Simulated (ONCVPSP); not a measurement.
**An ONCV potential for sulfur, from input to tests**

Task: generate the file, and judge it by its errors in other configurations, its logarithmic derivatives, its ghosts and its cutoff.

The numbers are computed with ONCVPSP 4.0.1 (PBE, scalar-relativistic, spin-unpolarised reference atom).

## 1. The design

The settings as typed:

```
element                 : sulfur (S, Z = 16)
type                    : optimised norm-conserving Vanderbilt (ONCV)
frozen core             : [Ne]
valence charge          : 6
reference configuration : 3s2 3p4
partial waves           : 3s: rc 1.30 bohr, ncon 4, nbas 7, qcut 6.5 1/bohr, 3 projectors, debl 2.5 Ha; 3p: rc 1.20 bohr, ncon 3, nbas 6, qcut 6.7 1/bohr, 2 projectors, debl 2 Ha
local potential         : polynomial inside 1.05 bohr (lpopt 5, dvloc0 3 Ha)
core correction         : Teter function, fcfact 5, rcfact 1.05
```

The outer shells as boxes (Hund's rule for the drawing; the calculation is spin-unpolarised):

```
[Ne] core
3s [↑↓]
3p [↑↓][↑ ][↑ ]
```

An earlier all-electron run gives the scale for the radii.

All-electron outer shells of the reference configuration (PBE, scalar-relativistic, ld1.x):

| shell | level (eV) | outermost node (bohr) | outermost maximum (bohr) |
| --- | --- | --- | --- |
| 2s | -211.71 | 0.13 | 0.39 |
| 2p | -156.51 | – | 0.33 |
| 3s | -17.26 | 0.60 | 1.40 |
| 3p | -7.01 | 0.58 | 1.61 |

## 2. The generation run

Contents of S.dat:

```
# ATOM AND REFERENCE CONFIGURATION
# atsym  z   nc   nv     iexc    psfile
  S 16.00    3    2        4      upf
#
#   n    l    f
    1    0    2.00
    2    0    2.00
    2    1    6.00
    3    0    2.00
    3    1    4.00
#
# PSEUDOPOTENTIAL AND OPTIMIZATION
# lmax
    1
#
#   l,   rc,      ep,       ncon, nbas, qcut
    0    1.30    0.00    4    7    6.50
    1    1.20    0.00    3    6    6.70
#
# LOCAL POTENTIAL
# lloc, lpopt,  rc(5),   dvloc0
    4    5    1.05    3.00
#
# VANDERBILT-KLEINMAN-BYLANDER PROJECTORs
# l, nproj, debl
    0    3    2.50
    1    2    2.00
#
# MODEL CORE CHARGE
# icmod, fcfact, rcfact
    3    5.00    1.05
#
# LOG DERIVATIVE ANALYSIS
# epsh1, epsh2, depsh
   -2.00    5.00    0.02
#
# OUTPUT GRID
# rlmax, drl
    6.00    0.01
#
# TEST CONFIGURATIONS
# ncnf
    4
# nvcnf
#   n    l    f
    2
    3    0    2.00
    3    1    3.00
#
    2
    3    0    2.00
    3    1    2.00
#
    2
    3    0    2.00
    3    1    1.00
#
    2
    3    0    2.00
    3    1    3.50
#
```

Launch:

```bash
$ oncvpsp.x < S.dat > S.out
```

Output in S.out (without the consistency checks and plot data):

```text
ONCVPSP  (Optimized Norm-Conservinng Vanderbilt PSeudopotential)
scalar-relativistic version 4.0.1

#   n    l    f        energy (Ha)
    1    0    2.00    -8.8416530E+01
    2    0    2.00    -7.7801439E+00
    2    1    6.00    -5.7514782E+00
    3    0    2.00    -6.3416348E-01
    3    1    4.00    -2.5756665E-01

Reference configufation results
  iterations    24
  all-electron total energy (Ha)   -3.99045897D+02

Begin loop to  construct optimized pseudo wave functions
and semi-local pseudopoentials for all angular momenta

   Wellstate for l =  0  n =  5
     eigenvalue =   1.8658
     asymptotic potential =   2.3658
     half-point radius =  3.7415

   Wellstate for l =  0  n =  5
     eigenvalue =   4.3658
     asymptotic potential =   4.8658
     half-point radius =  2.5163

Calculating optimized projector #   1

 for l=   0

    Fraction of norm inside rc  0.286619
    Optimizing pswf for qcut=   6.51 a_B^-1,  ecut=  21.17 Ha
    Residual kinetic energy error=  6.71D-05 Ha

    Energy error per electron        Cutoff
         Ha          eV             Ha
         0.01000     0.27211        9.44
         0.00100     0.02721       13.24
         0.00010     0.00272       17.20
         0.00001     0.00027       69.81

Calculating optimized projector #   2

 for l=   0

    Fraction of norm inside rc  0.078932
    Optimizing pswf for qcut=   6.51 a_B^-1,  ecut=  21.17 Ha
    Residual kinetic energy error=  1.57D-03 Ha

    Energy error per electron        Cutoff
         Ha          eV             Ha
         0.01000     0.27211       15.02
         0.00100     0.02721       22.76
         0.00010     0.00272       79.55
         0.00001     0.00027      103.41

Calculating optimized projector #   3

 for l=   0

    Fraction of norm inside rc  0.087273
    Optimizing pswf for qcut=   6.51 a_B^-1,  ecut=  21.17 Ha
    Residual kinetic energy error=  1.09D-02 Ha

    Energy error per electron        Cutoff
         Ha          eV             Ha
         0.01000     0.27211       21.39
         0.00100     0.02721       30.64
         0.00010     0.00272      108.89
         0.00001     0.00027      143.30

   Wellstate for l =  1  n =  4
     eigenvalue =   1.7424
     asymptotic potential =   2.2424
     half-point radius =  2.5654

Calculating optimized projector #   1

 for l=   1

    Fraction of norm inside rc  0.140716
    Optimizing pswf for qcut=   6.69 a_B^-1,  ecut=  22.34 Ha
    Residual kinetic energy error=  2.12D-04 Ha

    Energy error per electron        Cutoff
         Ha          eV             Ha
         0.01000     0.27211        4.02
         0.00100     0.02721        6.04
         0.00010     0.00272       63.97

Calculating optimized projector #   2

 for l=   1

    Fraction of norm inside rc  0.145486
    Optimizing pswf for qcut=   6.69 a_B^-1,  ecut=  22.34 Ha
    Residual kinetic energy error=  1.21D-02 Ha

    Energy error per electron        Cutoff
         Ha          eV             Ha
         0.01000     0.27211       24.99
         0.00100     0.02721      101.01
         0.00010     0.00272      157.23

Construct Vanderbilt / Kleinmman-Bylander projectors

B matrix Hermiticity error, ll=   0
   1   2   -1.3388E-04
   1   3   -3.4525E-04
   2   3   -1.1868E-04

  Orthonormal projector coefficients -2.9998E+01 -7.7958E+00  3.4602E+00

B matrix Hermiticity error, ll=   1
   1   2    1.0651E-04

  Orthonormal projector coefficients  4.5349E+01  1.7689E+00

Model core correction analysis
  based on d2Exc/dn_idn_j

d2excae - all-electron derivatives

   -3.565429D-02   -2.889825D-02
   -2.889905D-02   -2.683391D-02

d2excps - pseudofunction derivatives with no core correction

   -3.772767D-02   -3.028484D-02
   -3.028635D-02   -2.767811D-02

rms 2nd derivative error    1.488188E-03

rmatch, rhocmatch    0.9191    2.0106

Teter function model core charge with specified parameters

d2excps - pseudofunction derivatives with core correction

   -3.756384D-02   -3.008325D-02
   -3.008511D-02   -2.747610D-02

rms 2nd derivative error    1.310513E-03

Pseudoatom total energy  -10.086965

Diagnostic tests using Vanderbilt-Kleinman-Bylander pseudopotentials
  1 or more projectors used as specified by nproj input data

   l    rcore       rmatch      e in        delta e   norm test  slope test

   0   1.3003484   1.3398298  -0.6341635  -0.0000058   1.0000403   1.0000168
run_diag: lschvkbbe ERROR   2   1   0  60  1.86583653E+00  1.62925288E+00
   0   1.3003484   1.3398298   1.8658365  -0.2365837   0.1422506   0.1744919
run_diag: lschvkbbe ERROR   3   2   0  60  4.36583654E+00  3.87925289E+00
   0   1.3003484   1.3398298   4.3658365  -0.4865837   2.3746406   0.3882721

   1   1.2030564   1.2395838  -0.2575667  -0.0000386   0.9999053   1.0001728
   1   1.2030564   1.2395838   1.7424333   0.0008180   0.9999854   0.9999854

 Testing for bound ghosts
   n   l    E NL Schr. Eq   E Basis Diag.   E Cutoff

       0                       -8.288656    153.89  WARNING - GHOST(-)
   1   0       -0.634169       -0.618338    153.89

   2   1       -0.257605       -0.184059    104.89

 Testing for highly-localized positive-energy ghosts
       l    <radius>/rc     E Basis Diag.   E Cutoff

       1        0.904348      118.600550    104.89  WARNING - GHOST(+)

Test configuration 0

   n   l     f        eae           eps        diff
   1   0  2.0000  -88.41652986
   2   0  2.0000   -7.78014389
   2   1  6.0000   -5.75147815
   3   0  2.0000   -0.63416348   -0.63416927   -5.79D-06
   3   1  4.0000   -0.25756665   -0.25760529   -3.86D-05

    Total energies and differences
      AE_ref= -3.99045897D+02  AE_tst= -3.99045897D+02  dif=  0.00D+00
      PS_ref= -1.00869650D+01  PS_tst= -1.00869650D+01  dif=  0.00D+00
      PSP excitation error=  0.00D+00

Test configuration 1

   n   l     f        eae           eps        diff
   1   0  2.0000  -88.85691563
   2   0  2.0000   -8.21160838
   2   1  6.0000   -6.18387562
   3   0  2.0000   -1.01539259   -1.01532328    6.93D-05
   3   1  3.0000   -0.61723853   -0.61725053   -1.20D-05

    Total energies and differences
      AE_ref= -3.99045897D+02  AE_tst= -3.98613400D+02  dif=  4.32D-01
      PS_ref= -1.00869650D+01  PS_tst= -9.65439872D+00  dif=  4.33D-01
      PSP excitation error= -6.93D-05

Test configuration 2

   n   l     f        eae           eps        diff
   1   0  2.0000  -89.38912480
   2   0  2.0000   -8.72563029
   2   1  6.0000   -6.69971000
   3   0  2.0000   -1.44776377   -1.44723542    5.28D-04
   3   1  2.0000   -1.02822291   -1.02789729    3.26D-04

    Total energies and differences
      AE_ref= -3.99045897D+02  AE_tst= -3.97794495D+02  dif=  1.25D+00
      PS_ref= -1.00869650D+01  PS_tst= -8.83555746D+00  dif=  1.25D+00
      PSP excitation error= -5.97D-06

Test configuration 3

   n   l     f        eae           eps        diff
   1   0  2.0000  -90.00433218
   2   0  2.0000   -9.31180095
   2   1  6.0000   -7.28871568
   3   0  2.0000   -1.91986780   -1.91797411    1.89D-03
   3   1  1.0000   -1.48007002   -1.47865119    1.42D-03

    Total energies and differences
      AE_ref= -3.99045897D+02  AE_tst= -3.96543479D+02  dif=  2.50D+00
      PS_ref= -1.00869650D+01  PS_tst= -7.58524833D+00  dif=  2.50D+00
      PSP excitation error=  7.01D-04

Test configuration 4

   n   l     f        eae           eps        diff
   1   0  2.0000  -88.62439877
   2   0  2.0000   -7.98459843
   2   1  6.0000   -5.95629888
   3   0  2.0000   -0.81739696   -0.81739124    5.72D-06
   3   1  3.5000   -0.43009956   -0.43014425   -4.47D-05

    Total energies and differences
      AE_ref= -3.99045897D+02  AE_tst= -3.98874653D+02  dif=  1.71D-01
      PS_ref= -1.00869650D+01  PS_tst= -9.91568657D+00  dif=  1.71D-01
      PSP excitation error= -3.46D-05
```

It took 2.1 s on 1 thread, shared host.

All-electron and pseudo partial waves u(r) = r·R(r), from the program's wave files:

```tsv
r (bohr)	3s AE	3s PS
0.065	0.2024	0.0097
0.130	-0.0045	0.0212
0.195	-0.2291	0.0365
0.260	-0.3664	0.0573
0.325	-0.4069	0.0851
0.390	-0.3708	0.1208
0.455	-0.2829	0.1647
0.520	-0.1644	0.2162
0.585	-0.0318	0.2739
0.650	0.1033	0.3363
0.715	0.2330	0.4013
0.780	0.3524	0.4671
0.845	0.4590	0.5318
0.910	0.5514	0.5939
0.975	0.6296	0.6518
1.040	0.6942	0.7039
1.105	0.7457	0.7489
1.170	0.7849	0.7856
1.235	0.8130	0.8130
1.300	0.8311	0.8311
1.365	0.8403	0.8403
1.430	0.8419	0.8419
1.495	0.8370	0.8369
1.560	0.8265	0.8265
1.625	0.8115	0.8115
1.690	0.7928	0.7928
```

Densities times 4π (e/bohr³); a dash where the program caps the true core:

```tsv
r (bohr)	pseudo valence	true core	model core
0.065	0.05521	–	9.909
0.195	0.163	–	8.831
0.325	0.3735	–	6.996
0.455	0.6838	–	4.899
0.585	1.071	–	3.005
0.715	1.467	9.938	1.59
0.845	1.788	3.623	0.709
0.975	1.986	1.29	0.2562
1.105	2.06	0.4611	0.06977
1.235	2.004	0.1652	0.01205
1.365	1.818	0.05937	0.0006843
1.495	1.569	0.02149	6.787e-05
1.625	1.307	0.007807	0.0002078
```

## 3. The configuration tests of the same run

Excitation and ionisation energies from 3s2 3p4, with the error of the potential.

```tsv
valence configuration	charge	ΔE all-electron (eV)	error AE − PS (meV)
3s2 3p3	+1	11.769	-1.9
3s2 3p2	+2	34.052	-0.2
3s2 3p1	+3	68.094	+19
3s2 3p3.5	+0.5	4.660	-0.9
```

## 4. Does it scatter like the atom?

Taken from the files of the generation run. The phase is arctan(r·R′/R) of the radial function R, unwrapped, with energies in Ha. A pole is an energy at which the radial function vanishes at the test radius. The pseudo phase is shifted by a multiple of π to meet the all-electron one at the reference energy. Levels narrower than the energy grid can be missing from the poles. The last column is the largest difference on the grid between −0.5 and +0.5 Ha.

| channel | radius (bohr) | reference (Ha) | poles AE | poles PS | window around the reference with phases within 0.05 rad (Ha) | largest difference near zero (rad) |
| --- | --- | --- | --- | --- | --- | --- |
| s | 1.32 | -0.63 | 4.09 | 4.09 | the whole range | 0.000 |
| p | 1.22 | -0.26 | none | none | the whole range | 0.000 |

Phases (rad) along the scan:

```tsv
E (Ha)	p AE	p PS	s AE	s PS
-1.98	0.845	0.837	0.500	0.500
-1.62	0.726	0.721	0.241	0.241
-1.26	0.569	0.566	-0.080	-0.080
-0.90	0.361	0.359	-0.412	-0.412
-0.54	0.099	0.098	-0.694	-0.694
-0.18	-0.196	-0.197	-0.906	-0.906
0.18	-0.480	-0.480	-1.058	-1.058
0.54	-0.717	-0.717	-1.170	-1.170
0.90	-0.899	-0.899	-1.253	-1.253
1.26	-1.036	-1.036	-1.318	-1.318
1.62	-1.140	-1.140	-1.369	-1.369
1.98	-1.220	-1.220	-1.412	-1.412
2.34	-1.283	-1.284	-1.448	-1.448
2.70	-1.335	-1.335	-1.478	-1.478
3.06	-1.378	-1.379	-1.505	-1.505
3.42	-1.414	-1.417	-1.530	-1.530
3.78	-1.445	-1.450	-1.552	-1.552
4.14	-1.473	-1.480	-1.573	-1.573
4.50	-1.498	-1.509	-1.594	-1.594
4.86	-1.520	-1.536	-1.613	-1.613
```

## 5. Convergence and ghost test

Read off the output, the cutoffs (Ha) at which the residual kinetic energy of the hardest occupied pseudo-wave falls to 1 and 0.1 mHa per electron: 13 Ha and 64 Ha.

The program's own ghost test: GHOST(-) flagged for s at -225.5 eV; GHOST(+) flagged for p at 3227.3 eV.

Cutoff (Ha) at which the first wave of each channel reaches a given error (Ha per electron):

```tsv
error	s	p
1.0e-02	9.4	4.0
3.2e-03	11.4	5.0
1.0e-03	13.2	6.0
3.2e-04	14.9	12.6
1.0e-04	17.2	64.0
3.2e-05	57.0	81.5
```

## 6. Results

```
                                                quantity                                                         value
  cutoffs for 1 and 0.1 mHa per electron, occupied waves                                               13 Ha and 64 Ha
                                            bound ghosts                                               s at -225.55 eV
                                          GHOST(+) flags  none at low energy (1 near or above the test basis's cutoff)
                            largest test error (AE − PS)                                          +19 meV, for 3s2 3p1
largest phase difference near zero energy, channels read                                                     0.000 rad
 rms error of d²Exc/dn², without and with the model core                                             1.49 and 1.31 mHa
```

It has a bound ghost (s), a state that the atom doesn't have, and that rules the file out. By total energies transferability is good: the largest error is 19 meV on 68.1 eV, for 3s2 3p1. Atomic tests can pass in spite of a ghost, since they solve only for the levels asked. It counts as soft on the atom at that tolerance, with 13 Ha needed at the looser tolerance. The tighter tolerance needs 64 Ha, and converged work needs a cutoff nearer that. At the looser tolerance the 3s wave is the slowest; 3p needs 6 Ha. Near zero energy the phases of the channels with partial waves agree within 0.001 rad. These are tests on the free atom; a crystal test is still owed.
